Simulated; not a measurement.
# Sb: which structure is lowest, part 3 of 3

Aim: relax 2 candidate structures of Sb by the same steps and rank them by energy.

DFT PBE, scalar-relativistic, plane waves, PAW. Earlier steps stand in the parts before.

**8. Relaxing cell and atoms (candidate B)**

input.yaml

```yaml
crystal:
  lattice:
    - [1.672825498, 0.9658062516, 8.4485776206]
    - [-1.672825498, 0.9658062516, 8.4485776206]
    - [0.0, -1.9316125032, 8.4485776206]
  atoms:
    - { symbol: Sb, position: [0.0, 0.0, 0.0] }
    - { symbol: Sb, position: [0.2206763343, 0.2206763343, 0.2206763343] }
    - { symbol: Sb, position: [0.7793236657, 0.7793236657, 0.7793236657] }
basis:
  ecutwfc: 420
kpoints:
  mp_grid: { grid: [18, 18, 18] }
hamiltonian:
  xc: pbe
scf:
  occupations: { method: gaussian, width: 0.1 }
output:
  forces: true
  stress: true
  eigenvalues: true
relax:
  adjacent_minimum: "off"
  f_tol: 0.01
  max_steps: 80
  cell: { stress_tol: 0.05 }
```

Log:

```text
Warning: RAYON_NUM_THREADS=1 ignored (pool sized by the plan → 1); use --threads N
basis.fft_grid_basis auto: the FFT boxes are laid along the combinations [[1, 0, -1], [0, 1, -1], [0, 0, 1]] of the cell's own vectors, 3.346, 3.346 and 8.667 Å long. The dense box has 24×24×60 points. Along the cell's own vectors, as sized, it would have 60×60×60, 6.25 times as many. Of the 12 symmetry operations that the crystal satisfies within crystal.symmetry.tolerance (time reversal apart; of a slab, those that keep its plane) the dense box along the cell's own vectors carries 12, and the one as laid loses 8 of those. basis.fft_grid_basis: typed keeps the cell's own vectors: state it where this run's energies or levels are differenced outside the engine with another run's, or held beside a run that keeps those vectors.
Engine: dft, aarch64-unknown-linux-gnu
Pseudopotentials: kind: paw
Pseudopotential: Sb, paw, valence charge 15, recommended cutoff 420 eV (normal), Sb.paw
Functional definition: PBE
  parameter kappa = 0.804
  parameter beta = 0.06672455060314922
  exchange = pbe_x(kappa = kappa, mu = beta*pi^2/3)
  correlation = pbe_c(beta = beta)
Crystal: 3 atoms, lattice volume = 81.898 Å³
Basis set: ecut = 420 eV, 1631 PW (Γ), FFT grids on a1−a3, a2−a3, a3, exchange–correlation on 48×48×120 points (8 copies of the dense FFT grid, shifted against one another)
Bands: 27, of which v1, the nominal top of the filled ones, is band 23 counted from 1 (22 counted from 0)
Symmetry: 12 space group operations
Space group: R-3m (ITA 166), of the structure as read, at distance tolerance 4.3e-5 Å
k-points: 580 of 5832
Non-local potential: Sb, projectors of the file, l = 0: 2, l = 1: 2, l = 2: 2, l = 3: 2
PAW form: soft (Blöchl's): semilocal exchange-correlation on the pseudo side does not see the compensation charge
PAW one-centre angular grid: Sb, 590 points (default); XC on 64 Gauss nodes
Initial density: superposition of atomic densities (neutral atoms: chi_scale 0, normalization atom), corrected by the library's trained network
Initial wavefunctions: pseudopotential atomic-orbital guess
Functional: x = pbe(κ = 0.804, μ = 0.2195149727645171), c = pbe(β = 0.06672455060314922)
SCF iter   1: F=—  HF=-19452.622204 eV  |F-HF|=—  |Δ(HF+E_count)|=         —  Δρ=1.40e-3  dr2=1.07e-3  ethr=1.77e-3  ⟨swp⟩=5.8  Hψ=65851  notcnv=0
preconditioner: auto → Kerker (q_TF=auto, 2.469 Å⁻¹)  [metal: Δε(μ)=0.009 eV  Ē_g=7.383 eV  σ=0.100 eV  W_gap=0.05  n_scr=24 (ndim 8)  ℏωp=15.9 eV  f_vac=0.000  D(μ)=1.89/eV (n_scr^D=4)]
SCF iter   2: F=—  HF=-19452.620807 eV  |F-HF|=—  |Δ(HF+E_count)|=   1.40e-3  Δρ=9.00e-4  dr2=5.58e-4  ethr=2.39e-6  ⟨swp⟩=2.0  Hψ=33052  notcnv=0
SCF iter   3: F=—  HF=-19452.620947 eV  |F-HF|=—  |Δ(HF+E_count)|=   1.40e-4  Δρ=5.10e-4  dr2=2.34e-4  ethr=1.24e-6  ⟨swp⟩=1.1  Hψ=15696  notcnv=0
SCF iter   4: F=—  HF=-19452.621015 eV  |F-HF|=—  |Δ(HF+E_count)|=   6.74e-5  Δρ=1.87e-4  dr2=3.24e-5  ethr=5.20e-7  ⟨swp⟩=2.4  Hψ=18792  notcnv=0
SCF iter   5: F=—  HF=-19452.621022 eV  |F-HF|=—  |Δ(HF+E_count)|=   7.49e-6  Δρ=6.94e-5  dr2=3.66e-6  ethr=7.19e-8  ⟨swp⟩=2.4  Hψ=22556  notcnv=0
SCF iter   6: F=—  HF=-19452.621021 eV  |F-HF|=—  |Δ(HF+E_count)|=   1.01e-6  Δρ=2.81e-5  dr2=4.71e-7  ethr=8.14e-9  ⟨swp⟩=2.5  Hψ=28438  notcnv=0
SCF iter   7: F=-19452.621021 eV  HF=-19452.621021 eV  |F-HF|=2.25e-9  |Δ(HF+E_count)|=   2.53e-7  Δρ=1.73e-6  dr2=4.69e-9  ethr=2.22e-10  ⟨swp⟩=4.4  Hψ=69479  notcnv=0
SCF 1 converged in 7 iterations: F = -19452.621021 eV  dr2 = 4.69e-9
relax step   1: F+E_penalty+E_count = -19452.62102074 eV  Δ(F+E_penalty+E_count) = +0.000e0 eV  max|allowed force component| = 2.043e-2 eV/Å  Δτ_max = 0.0000 Å  P = +0.329 GPa  Ω = 81.898 Å³  (7 SCF iters, dr2 threshold 1.00e-7 eV, accepted)
Crystal: 3 atoms, lattice volume = 82.575 Å³
Initial density: handed on by an earlier stage of this run
Initial wavefunctions: those handed on with the density
iter 1 solved again at ethr=1.15e-7 eV; its pass at ethr=3.10e-3 eV (dr2=5.19e-5 eV) is discarded
SCF iter   1: F=—  HF=-19452.621503 eV  |F-HF|=—  |Δ(HF+E_count)|=         —  Δρ=1.26e-4  dr2=1.26e-5  ethr=1.15e-7  ⟨swp⟩=3.0  Hψ=92730  notcnv=0
preconditioner: auto → Kerker (q_TF=auto, 2.466 Å⁻¹)  [metal: Δε(μ)=0.006 eV  Ē_g=7.343 eV  σ=0.100 eV  W_gap=0.03  n_scr=24 (ndim 8)  ℏωp=15.8 eV  f_vac=0.000  D(μ)=1.91/eV (n_scr^D=4)]
SCF iter   2: F=—  HF=-19452.621503 eV  |F-HF|=—  |Δ(HF+E_count)|=   7.94e-7  Δρ=8.24e-5  dr2=5.82e-6  ethr=2.81e-8  ⟨swp⟩=1.0  Hψ=15669  notcnv=0
SCF iter   3: F=-19452.621504 eV  HF=-19452.621504 eV  |F-HF|=5.14e-8  |Δ(HF+E_count)|=   6.04e-7  Δρ=1.24e-5  dr2=2.34e-7  ethr=6.67e-10  ⟨swp⟩=4.7  Hψ=72900  notcnv=0
SCF 2 converged in 3 iterations: F = -19452.621504 eV  dr2 = 2.34e-7
relax step   2: F+E_penalty+E_count = -19452.62150394 eV  Δ(F+E_penalty+E_count) = -4.832e-4 eV  max|allowed force component| = 7.724e-3 eV/Å  Δτ_max = 0.0053 Å  P = -0.164 GPa  Ω = 82.575 Å³  energy of the carried Pulay correction = -1.566e-4 eV  (3 SCF iters, dr2 threshold 3.00e-7 eV, accepted)
Crystal: 3 atoms, lattice volume = 82.377 Å³
iter 1 solved again at ethr=7.93e-9 eV; its pass at ethr=3.10e-3 eV (dr2=3.57e-6 eV) is discarded
SCF iter   1: F=—  HF=-19452.621677 eV  |F-HF|=—  |Δ(HF+E_count)|=         —  Δρ=2.54e-5  dr2=4.54e-7  ethr=7.93e-9  ⟨swp⟩=3.4  Hψ=87530  notcnv=0
preconditioner: auto → Kerker (q_TF=auto, 2.467 Å⁻¹)  [metal: Δε(μ)=0.003 eV  Ē_g=7.356 eV  σ=0.100 eV  W_gap=0.02  n_scr=24 (ndim 8)  ℏωp=15.8 eV  f_vac=0.000  D(μ)=1.90/eV (n_scr^D=4)]
SCF iter   2: F=—  HF=-19452.621677 eV  |F-HF|=—  |Δ(HF+E_count)|=   3.44e-8  Δρ=1.60e-5  dr2=2.30e-7  ethr=1.01e-9  ⟨swp⟩=1.0  Hψ=15669  notcnv=0
SCF iter   3: F=-19452.621677 eV  HF=-19452.621677 eV  |F-HF|=8.87e-9  |Δ(HF+E_count)|=   7.20e-8  Δρ=2.87e-6  dr2=1.84e-8  ethr=2.08e-10  ⟨swp⟩=3.4  Hψ=55332  notcnv=0
SCF 3 converged in 3 iterations: F = -19452.621677 eV  dr2 = 1.84e-8
relax step   3: F+E_penalty+E_count = -19452.62167668 eV  Δ(F+E_penalty+E_count) = -1.727e-4 eV  max|allowed force component| = 2.815e-3 eV/Å  Δτ_max = 0.0008 Å  P = -0.021 GPa  Ω = 82.377 Å³  energy of the carried Pulay correction = -1.109e-4 eV  (3 SCF iters, dr2 threshold 9.34e-8 eV, accepted)
Crystal: 3 atoms, lattice volume = 82.344 Å³
iter 1 solved again at ethr=6.22e-10 eV; its pass at ethr=3.10e-3 eV (dr2=2.80e-7 eV) is discarded
SCF iter   1: F=—  HF=-19452.621695 eV  |F-HF|=—  |Δ(HF+E_count)|=         —  Δρ=1.78e-5  dr2=2.60e-7  ethr=6.22e-10  ⟨swp⟩=3.1  Hψ=91891  notcnv=0
preconditioner: auto → Kerker (q_TF=auto, 2.467 Å⁻¹)  [metal: Δε(μ)=0.004 eV  Ē_g=7.358 eV  σ=0.100 eV  W_gap=0.03  n_scr=24 (ndim 8)  ℏωp=15.8 eV  f_vac=0.000  D(μ)=1.90/eV (n_scr^D=4)]
SCF iter   2: F=—  HF=-19452.621695 eV  |F-HF|=—  |Δ(HF+E_count)|=   1.79e-7  Δρ=1.17e-5  dr2=1.25e-7  ethr=5.78e-10  ⟨swp⟩=1.0  Hψ=15667  notcnv=0
SCF iter   3: F=-19452.621695 eV  HF=-19452.621695 eV  |F-HF|=3.14e-9  |Δ(HF+E_count)|=  1.16e-10  Δρ=1.34e-6  dr2=4.71e-9  ethr=1.57e-11  ⟨swp⟩=3.7  Hψ=64789  notcnv=0
SCF 4 converged in 3 iterations: F = -19452.621695 eV  dr2 = 4.71e-9
relax step   4: F+E_penalty+E_count = -19452.62169519 eV  Δ(F+E_penalty+E_count) = -1.851e-5 eV  max|allowed force component| = 1.034e-4 eV/Å  Δτ_max = 0.0007 Å  P = +0.002 GPa  Ω = 82.344 Å³  energy of the carried Pulay correction = -1.033e-4 eV  (3 SCF iters, dr2 threshold 7.05e-9 eV, accepted)
Initial wavefunctions: pseudopotential atomic-orbital guess (no wavefunctions were taken with the density)
iter 1 solved again at ethr=3.46e-7 eV; its pass at ethr=3.10e-3 eV (dr2=1.56e-4 eV) is discarded
SCF iter   1: F=—  HF=-19452.621799 eV  |F-HF|=—  |Δ(HF+E_count)|=         —  Δρ=6.92e-6  dr2=1.10e-8  ethr=3.46e-7  ⟨swp⟩=3.0  Hψ=103692  notcnv=0
eigensolver tolerance schedule: the retry pair's looser diagonalisation over-reported the residual by 14139.17 of it (diagonalisation noise at an unbounded share of the residual, at the tolerance the schedule requests for it); recorded, not acted on — ethr = c·dr2/N_el stays at c = 1.0e-1
preconditioner: auto → Kerker (q_TF=auto, 2.467 Å⁻¹)  [metal: Δε(μ)=0.004 eV  Ē_g=7.358 eV  σ=0.100 eV  W_gap=0.02  n_scr=24 (ndim 8)  ℏωp=15.8 eV  f_vac=0.000  D(μ)=1.90/eV (n_scr^D=4)]
SCF iter   2: F=—  HF=-19452.621799 eV  |F-HF|=—  |Δ(HF+E_count)|=   2.44e-7  Δρ=3.14e-6  dr2=3.23e-9  ethr=2.45e-11  ⟨swp⟩=4.0  Hψ=43056  notcnv=0
SCF iter   3: F=—  HF=-19452.621799 eV  |F-HF|=—  |Δ(HF+E_count)|=   4.35e-9  Δρ=1.01e-6  dr2=8.86e-10  ethr=7.18e-12  ⟨swp⟩=2.0  Hψ=17617  notcnv=0
SCF iter   4: F=—  HF=-19452.621799 eV  |F-HF|=—  |Δ(HF+E_count)|=  2.66e-10  Δρ=2.43e-7  dr2=7.75e-11  ethr=1.97e-12  ⟨swp⟩=2.2  Hψ=18545  notcnv=0
SCF iter   5: F=-19452.621799 eV  HF=-19452.621799 eV  |F-HF|=1.46e-11  |Δ(HF+E_count)|=  2.18e-11  Δρ=5.22e-8  dr2=4.20e-12  ethr=1.00e-12  ⟨swp⟩=6.4  Hψ=67078  notcnv=0
SCF 5 converged in 5 iterations: F = -19452.621799 eV  dr2 = 4.20e-12
relax step   5: F+E_penalty+E_count = -19452.62179864 eV  Δ(F+E_penalty+E_count) = -1.035e-4 eV  max|allowed force component| = 1.031e-4 eV/Å  Δτ_max = 0.0000 Å  P = +0.001 GPa  Ω = 82.344 Å³  stress off target by 1.47e-2 GPa  SCF on the basis re-selected at this cell (its energy is not comparable with the rows above)  (5 SCF iters)
basis re-selected at this cell: Δ(F+E_penalty+E_count) = -1.035e-4 eV, ΔP = -0.001 GPa vs the last step (what re-selecting the basis moved, of the pressure what is left beyond the Pulay correction that the steps carried, after the strain that the cell walked since its last selection, with what the two solves' SCF thresholds leave and, on support functions, any second-order correction that the steps lacked; it is no measure of the basis error at this ecutwfc). This SCF's stress stands 1.47e-2 GPa from its target on what of the cell is left free (relax.cell.stress_tol is 5.00e-2 GPa) and its largest allowed force component is 1.03e-4 eV/Å (relax.f_tol is 1.00e-2 eV/Å): within both
SCF converged after 5 iterations
Free energy (F): -19452.621799 eV
Harris-Foulkes:  -19452.621799 eV  (|F-HF|=1.46e-11)
Internal energy: -19452.612281 eV  (E = F + TS)
E sigma→0 (E₀):  -19452.617040 eV
Entropy (-TS):   -0.009517 eV (-3.172 meV/atom)
Fermi energy:    11.386419 eV
--- Per-component energies (eV) ---
  E_band       = -445.877376
  E_kinetic    = 618.835967
  E_local      = -4352.433457  (includes V_loc(G=0)·N_el)
  E_nonlocal   = 1084.021103
  E_hartree    = 1984.978497
  E_xc         = -415.278449
  E_vxc        = -288.578394  (∫ρ·V_xc dr)
  E_paw        = -13722.917212  (= ΣΔE_a)
  E_vpaw       = -1477.679574  (= ΣTr[D̂ρ^β])
  E_aug_tail   = -0.000005  (compensation charges beyond the density's cutoff)
  E_ewald      = -4649.818726
  E_smearing   = -0.009517  (= −TS)
  E_closure    = 0.000000  (closes the sum)
  Σ components = -19452.621799   (vs F -19452.621799, Δ=0.00e0)
--- Forces (eV/Å), atoms counted from 1 ---
  atom   1  Sb    -0.00000000     0.00000000     0.00000000
  atom   2  Sb     0.00000000     0.00000000     0.00010307
  atom   3  Sb    -0.00000000    -0.00000000    -0.00010307
  max |Σ_I F_I| component: 2.31e-18 eV/Å
--- Stress (GPa, compression-positive) ---
        0.009221      -0.000000      -0.000000
       -0.000000       0.009221       0.000000
       -0.000000       0.000000      -0.014689
  P = ⅓ Tr σ = 0.0013 GPa (0.013 kbar)
--- Band table (eV; the first three rows and the last of 580) ---
  k-point 0: bands = ["-17.9608", "-17.9561", "-17.9548", "-17.9548", "-17.9548", "-17.9548", "-17.9283", "-17.9283", "-17.9058", "-17.9058", "-17.8990", "-17.8973", "-17.8973", "-17.8549", "-17.8549", "-1.4242", "0.4773", "0.6839", "8.0500", "8.2385", "15.3897", "15.3897", "15.6030", "15.6030", "16.2370", "16.6593", "16.6593"]
  k-point 1: bands = ["-17.9604", "-17.9577", "-17.9548", "-17.9529", "-17.9526", "-17.9522", "-17.9288", "-17.9282", "-17.9060", "-17.9043", "-17.9012", "-17.8971", "-17.8947", "-17.8558", "-17.8551", "-1.3689", "0.5103", "0.7566", "8.0211", "8.3657", "14.7575", "15.1295", "15.1646", "15.4564", "16.1849", "16.3329", "16.6839"]
  k-point 2: bands = ["-17.9626", "-17.9559", "-17.9553", "-17.9475", "-17.9469", "-17.9465", "-17.9303", "-17.9281", "-17.9075", "-17.9043", "-17.9003", "-17.8956", "-17.8896", "-17.8582", "-17.8555", "-1.2034", "0.6229", "0.9599", "8.0381", "8.6362", "13.4545", "14.0266", "14.6845", "15.0597", "15.3871", "16.0976", "16.6204"]
  k-point 579: bands = ["-17.9604", "-17.9565", "-17.9559", "-17.9559", "-17.9543", "-17.9543", "-17.9224", "-17.9224", "-17.9138", "-17.9138", "-17.8990", "-17.8951", "-17.8951", "-17.8543", "-17.8543", "-1.0270", "-0.7720", "2.0149", "5.6543", "12.4783", "12.7840", "15.1517", "15.1517", "16.2422", "16.2422", "16.2527", "16.2527"]
--- Relaxed structure (4 steps of the walk, 4 accepted, 1 SCFs on fresh bases) ---
  F+E_penalty+E_count = -19452.62179864 eV   max|allowed force component| = 1.031e-4 eV/Å   (the final SCF, on the basis selected at the relaxed cell)
  cell:  # Å, volume = 82.3440 Å³
    - [1.6780410978092297, 0.9688174795314127, 8.441818394464535]
    - [-1.6780410978092297, 0.9688174795314127, 8.441818394464535]
    - [8.650915023622481e-34, -1.937634959062828, 8.441818394464535]
  atoms:
    - { symbol: Sb, position: [-3.42212135951158e-20, -3.422121359511562e-20, -3.422121359511602e-20] }
    - { symbol: Sb, position: [0.22041257995929323, 0.22041257995929323, 0.22041257995929317] }
    - { symbol: Sb, position: [0.7795874200407067, 0.7795874200407067, 0.7795874200407066] }
```

Run time: 4.4 min. Hardware: 1 thread of an Arm CPU, shared host; peak memory 1.1 GiB.

Step by step:

| step | E - E(step 1) (eV/cell) | largest force component (eV/Å) | pressure (GPa) | volume (Å³) |
| --- | --- | --- | --- | --- |
| 1 | 0.0000 | 0.0204 | 0.33 | 81.90 |
| 2 | -0.0005 | 0.0077 | -0.16 | 82.57 |
| 3 | -0.0007 | 0.0028 | -0.02 | 82.38 |
| 4 | -0.0007 | 0.0001 | 0.00 | 82.34 |
| 5 | -0.0008 | 0.0001 | 0.00 | 82.34 |

Step 1 is the start. Step 5 repeats the geometry before it on a plane-wave basis chosen anew for that cell, so its energy need not be comparable with the rows above.

Lengths and angles in the start's conventional setting:

|  | before | after | change |
| --- | --- | --- | --- |
| a (Å) | 3.346 | 3.356 | +0.3 % |
| b (Å) | 3.346 | 3.356 | +0.3 % |
| c (Å) | 25.346 | 25.325 | -0.1 % |
| volume (Å³/atom) | 27.30 | 27.45 | +0.5 % |
| shortest distance (Å) | 3.346 | 3.341 | -0.1 % |
| space group (0.01 Å) | R-3m | R-3m | same |

Forces and stress were held to the start's 12 operations: a distortion of lower symmetry was not tested.

**9. What came out**

This closing draws on all 3 parts. Changes of volume or cell count from the first structure of part 1.

```
candidate                                     start  space group at the end  atoms  volume (Å³/atom)  energy above the lowest (meV/atom)  gap on the mesh (eV)
        A  trigonal selenium type (P3_121, No. 152)                   Pm-3m      1             30.05                                 0.0                  0.00
        B        samarium (9R) type (R-3m, No. 166)                    R-3m      3             27.45                               235.0                  0.00
```

In words: A (Pm-3m) is lowest, 235 meV/atom under B. Other structures, not tried here, may lie lower. Candidate A ended in another space group than at the start: P3_121 to Pm-3m. Spin-orbit coupling is left out for Sb.
